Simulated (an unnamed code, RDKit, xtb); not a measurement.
**Solving CHCl2F2Ge, step by step**

Only the formula CHCl2F2Ge is given (odd number of electrons). Aim: find the structure of lowest free energy at 400 K, then its properties.

Plan: many cheap relaxations first (GFN2-xTB), then density-functional screening, relaxation at PBE0-D3(BJ)/def2-SVP, vibrations and a final energy. The numbers are computed, not measured.

5 further runs of the same task are left out: 2 that didn't finish, 3 set aside as unsound or not needed.

### 1 Drawing up candidates

All bonding patterns within simple valence rules are listed by program: one Lewis structure each, at most two rings and one unusual centre or charged pair. O–O, O–halogen and N–halogen bonds and N–N–N chains are not drawn. That gives 10 candidates.

```
label                    SMILES     spin
 c078    [F][GeH]([F])[C](Cl)Cl  doublet
 c177  [F][Ge]([F])([Cl])[CH]Cl  doublet
 c385      [F][GeH][C](F)(Cl)Cl  doublet
 c449      F[C](F)(Cl)[GeH][Cl]  doublet
 c554   F[C@H](Cl)[Ge]([F])[Cl]  doublet
 c639  F[CH][Ge]([F])([Cl])[Cl]  doublet
 c687   F[C](Cl)[Ge@H]([F])[Cl]  doublet
 c775    F[CH](F)[Ge]([Cl])[Cl]  doublet
 c877    [F][Ge]([F])[CH](Cl)Cl  doublet
 c985    F[C](F)[GeH]([Cl])[Cl]  doublet
```

Candidates are built by distance geometry, with a force field where one applies, in up to four conformers (letters a to d). 10 starts with atoms placed at random are added, to find patterns that the rules miss.

Q: Predict the outcome of this search (final energies at CCSD(T)/def2-SVP + MP2/def2-TZVPP - MP2/def2-SVP).

| quantity | value |
| --- | --- |
| lowest structure found | [F][Ge]([F])([Cl])[CH]Cl, doublet, C1 |
| next finalist | F[CH][Ge]([F])([Cl])[Cl], doublet, 9.4 kcal/mol higher in G |
| share at equilibrium, among the finalists | 100.0 % |
| harmonic wavenumbers, lowest and highest (PBE0-D3(BJ)/def2-SVP) | 26 and 3224 cm⁻¹ |
| rotational constants, same geometry | 0.07043, 0.038, 0.03134 cm⁻¹ |
| dipole moment (PBE0/def2-SVPD) | 2.61 D |
| HOMO energy (highest over α and β) (PBE0/def2-SVPD) | -7.71 eV |
| LUMO energy (lowest over α and β) (PBE0/def2-SVPD) | -3.58 eV |
| vertical ionisation energy (to the singlet cation) | 9.94 eV |
| vertical electron affinity | 1.76 eV |
| vertical quartet less doublet | +6.71 eV |

The search ends on `[F][Ge]([F])([Cl])[CH]Cl`. Among the finalists first place is clear (9.4 kcal/mol); structures outside the list aren't covered. r2SCAN-D4/def2-SVP, PBE0-D3(BJ)/def2-SVP, HF/def2-SVP and MP2/def2-SVP already put its bonding pattern lowest among the structures in one piece; GFN2-xTB favours the doublet F[CH](F)[Ge]([Cl])[Cl]; HF/STO-3G favours the doublet F[CH][Ge]([F])([Cl])[Cl]. The search is not exhaustive (a finite list of starts, one conformer a finalist), so a lower isomer can't be ruled out. Patterns outside the rules of the enumeration were met only by chance.

One program was a development build of the unnamed code.
